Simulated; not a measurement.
# AlBH4SSn: rigid scan of one bond length, by script

How does the energy of AlBH4SSn change as one bond is stretched? A script is to give a rigid scan of one bond length; the system is AlBH4SSn. SMILES: [SnH3][Al]1[BH][S]1.

All numbers are computed with an electronic-structure code, driven from Python. Level of theory: Hartree-Fock/def2-SVP.

### Step 1. The structure

Bond lengths: Sn1–Al2 2.574 Å, Al2–B3 2.162 Å, Al2–S4 2.163 Å, B3–S4 2.014 Å, Sn1–H5 1.787 Å, Sn1–H6 1.782 Å, Sn1–H7 1.782 Å, B3–H8 1.131 Å. Angles: Sn1–Al2–B3 138.9°, Sn1–Al2–S4 151.7°, B3–Al2–S4 55.5°, Al2–Sn1–H5 111.1°, Al2–Sn1–H6 111.6°, Al2–Sn1–H7 111.0°, H5–Sn1–H6 107.8°, H5–Sn1–H7 108.0°, H6–Sn1–H7 107.2°, Al2–B3–S4 62.3°, Al2–B3–H8 136.4°, S4–B3–H8 146.0°, Al2–S4–B3 62.2°.

The script holds or builds the structure itself.

### Step 2. The code

scan_albh4ssn.py

```python
"""Potential curve of AlBH4SSn along one bond."""

from dataclasses import dataclass
import warnings

import dft as az
import matplotlib.pyplot as plt
import numpy as np


@dataclass(frozen=True)
class Settings:
    basis: str = "def2-SVP"
    functional: str = "hf"


cfg = Settings()

GEOMETRY = """
Sn   -0.85440    1.35270   -0.73170
Al    0.88150   -0.45700   -0.15240
B     0.99550   -2.31170    0.95300
S     2.63470   -1.14260    0.91270
H    -2.07960    0.72750   -1.87290
H    -1.70830    1.93260    0.72060
H    -0.07450    2.76740   -1.48280
H     0.29730   -2.92590    1.59760
"""

warnings.simplefilter("ignore", az.DeckWarning)

geometry = az.Crystal.molecule()
for line in GEOMETRY.strip().splitlines():
    symbol, *xyz = line.split()
    geometry = geometry.atom(symbol, [float(v) for v in xyz])

symbols = [site.symbol for site in geometry.cartesian_sites]
start = np.array([site.position_ang for site in geometry.cartesian_sites])
axis = (start[0] - start[1]) / np.linalg.norm(start[0] - start[1])
moving = [0, 4, 5, 6]
lengths, energies = [2.265, 2.368, 2.471, 2.574, 2.677, 2.78, 2.883, 3.037], []
for length in lengths:
    xyz = start.copy()
    xyz[moving] += (length - np.linalg.norm(start[0] - start[1])) * axis
    point = az.Crystal.molecule()
    for symbol, xyz in zip(symbols, xyz):
        point = point.atom(symbol, xyz.tolist())
    job = point.calculation()
    job = job.basis(gaussian=cfg.basis)
    job = job.functional(cfg.functional)
    summary = job.run().report
    energies.append(summary["free_energy_ev"])
    print(f"r = {length:6.3f} A  E = {energies[-1]:.5f} eV  <S^2> = {abs(summary['mean_field']['state']['spin_squared']):.3f}")

# quartic fit about the minimum
fit = np.polynomial.Polynomial.fit(lengths, np.array(energies) - min(energies), 4).convert()
roots = [r.real for r in fit.deriv().roots() if abs(r.imag) < 1e-9 and fit.deriv(2)(r.real) > 0]
r_e = min(roots, key=lambda r: abs(r - lengths[int(np.argmin(energies))]))
print(f"minimum of the fit at {r_e:.4f} A, force constant {fit.deriv(2)(r_e):.2f} eV/A^2")
plt.figure(figsize=(4.5, 3))
plt.plot(lengths, np.array(energies) - min(energies), "o-")
plt.xlabel("bond length (A)")
plt.ylabel("E - E(min) (eV)")
plt.tight_layout()
plt.savefig("scan.png", dpi=100)
```

### Step 3. The calls as engine input

The engine receives this input (first run):

```yaml
crystal:
  periodic: [false, false, false]
  atoms:
    - { symbol: Sn, position_ang: [-0.6461868528886788, 1.135634885461514, -0.6622156540574985] }
    - { symbol: Al, position_ang: [0.8815, -0.457, -0.1524] }
    - { symbol: B, position_ang: [0.9955, -2.3117, 0.953] }
    - { symbol: S, position_ang: [2.6347, -1.1426, 0.9127] }
    - { symbol: H, position_ang: [-1.871386852888679, 0.5104348854615139, -1.8034156540574986] }
    - { symbol: H, position_ang: [-1.5000868528886788, 1.715534885461514, 0.7900843459425015] }
    - { symbol: H, position_ang: [0.1337131471113212, 2.5503348854615138, -1.4133156540574985] }
    - { symbol: H, position_ang: [0.2973, -2.9259, 1.5976] }
basis:
  gaussian:
    orbitals: def2-SVP
hamiltonian:
  xc: hf
```

### Step 4. Launch

Command:

```sh
> python scan_albh4ssn.py
```

Standard output:

```text
r =  2.265 A  E = -23932.26904 eV  <S^2> = 0.000
r =  2.368 A  E = -23932.76478 eV  <S^2> = 0.000
r =  2.471 A  E = -23933.06550 eV  <S^2> = 0.000
r =  2.574 A  E = -23933.22062 eV  <S^2> = 0.000
r =  2.677 A  E = -23933.26775 eV  <S^2> = 0.000
r =  2.780 A  E = -23933.23545 eV  <S^2> = 0.000
r =  2.883 A  E = -23933.14549 eV  <S^2> = 0.000
r =  3.037 A  E = -23932.93860 eV  <S^2> = 0.000
minimum of the fit at 2.6803 A, force constant 7.28 eV/A^2
```

It took 12 s on 1 thread of Arm Neoverse V2, shared host; peak memory 0.28 GiB.

### Step 5. What changed from run to run

The engine's inputs for some of the other runs:

Run 4, against run 1:

```diff
@@ -4 +4 @@
-    - { symbol: Sn, position_ang: [-0.6461868528886788, 1.135634885461514, -0.6622156540574985] }
+    - { symbol: Sn, position_ang: [-0.8545997612960083, 1.3529082539416937, -0.7317666638163359] }
@@ -8,3 +8,3 @@
-    - { symbol: H, position_ang: [-1.871386852888679, 0.5104348854615139, -1.8034156540574986] }
-    - { symbol: H, position_ang: [-1.5000868528886788, 1.715534885461514, 0.7900843459425015] }
-    - { symbol: H, position_ang: [0.1337131471113212, 2.5503348854615138, -1.4133156540574985] }
+    - { symbol: H, position_ang: [-2.0797997612960084, 0.7277082539416938, -1.872966663816336] }
+    - { symbol: H, position_ang: [-1.7084997612960082, 1.9328082539416938, 0.7205333361836641] }
+    - { symbol: H, position_ang: [-0.07469976129600826, 2.7676082539416935, -1.482866663816336] }
```

Run 6, against run 1:

```diff
@@ -4 +4 @@
-    - { symbol: Sn, position_ang: [-0.6461868528886788, 1.135634885461514, -0.6622156540574985] }
+    - { symbol: Sn, position_ang: [-0.993541700234228, 1.4977571662618137, -0.778134003655561] }
@@ -8,3 +8,3 @@
-    - { symbol: H, position_ang: [-1.871386852888679, 0.5104348854615139, -1.8034156540574986] }
-    - { symbol: H, position_ang: [-1.5000868528886788, 1.715534885461514, 0.7900843459425015] }
-    - { symbol: H, position_ang: [0.1337131471113212, 2.5503348854615138, -1.4133156540574985] }
+    - { symbol: H, position_ang: [-2.218741700234228, 0.8725571662618138, -1.919334003655561] }
+    - { symbol: H, position_ang: [-1.847441700234228, 2.077657166261814, 0.6741659963444391] }
+    - { symbol: H, position_ang: [-0.21364170023422802, 2.9124571662618135, -1.529234003655561] }
```

Run 7, against run 1:

```diff
@@ -4 +4 @@
-    - { symbol: Sn, position_ang: [-0.6461868528886788, 1.135634885461514, -0.6622156540574985] }
+    - { symbol: Sn, position_ang: [-1.0630126697033382, 1.5701816224218739, -0.8013176735751736] }
@@ -8,3 +8,3 @@
-    - { symbol: H, position_ang: [-1.871386852888679, 0.5104348854615139, -1.8034156540574986] }
-    - { symbol: H, position_ang: [-1.5000868528886788, 1.715534885461514, 0.7900843459425015] }
-    - { symbol: H, position_ang: [0.1337131471113212, 2.5503348854615138, -1.4133156540574985] }
+    - { symbol: H, position_ang: [-2.2882126697033383, 0.9449816224218739, -1.9425176735751735] }
+    - { symbol: H, position_ang: [-1.916912669703338, 2.150081622421874, 0.6509823264248265] }
+    - { symbol: H, position_ang: [-0.28311266970333804, 2.9848816224218737, -1.5524176735751734] }
```

Lines on the test bed's own set-up are left out of the output.

### Step 6. The runs side by side

From the records of these 8 runs:

| run | distance (Å) | energy from run 5 (eV) | SCF cycles | CPU time (s) |
| --- | --- | --- | --- | --- |
| 1 | 2.27 | 0.9987 | 15 | 1.4 |
| 2 | 2.37 | 0.5030 | 15 | 1.4 |
| 3 | 2.47 | 0.2023 | 15 | 1.4 |
| 4 | 2.57 | 0.0471 | 15 | 1.4 |
| 5 | 2.68 | 0.0000 | 15 | 1.4 |
| 6 | 2.78 | 0.0323 | 14 | 1.4 |
| 7 | 2.88 | 0.1223 | 14 | 1.4 |
| 8 | 3.04 | 0.3292 | 14 | 1.4 |

### Step 7. What came out

```
                        quantity     value
bond length at the fit's minimum  2.6803 Å
                   runs compared         8
                 range of energy  0.999 eV
      lowest point, distance (Å)      2.68
```

The lowest point, at 2.68, lies inside the range. The ends stand 0.999 and 0.329 eV above it. The distance scanned is the script's pair 1, 0. Reading the output:
- The rest of the molecule is held rigid at a force-field or estimated start geometry, and the basis set is modest; single-reference methods fail as a bond breaks.
- def2 sets replace the cores of elements past krypton by effective core potentials.
- The orbitals are restricted, so S² is zero by construction.
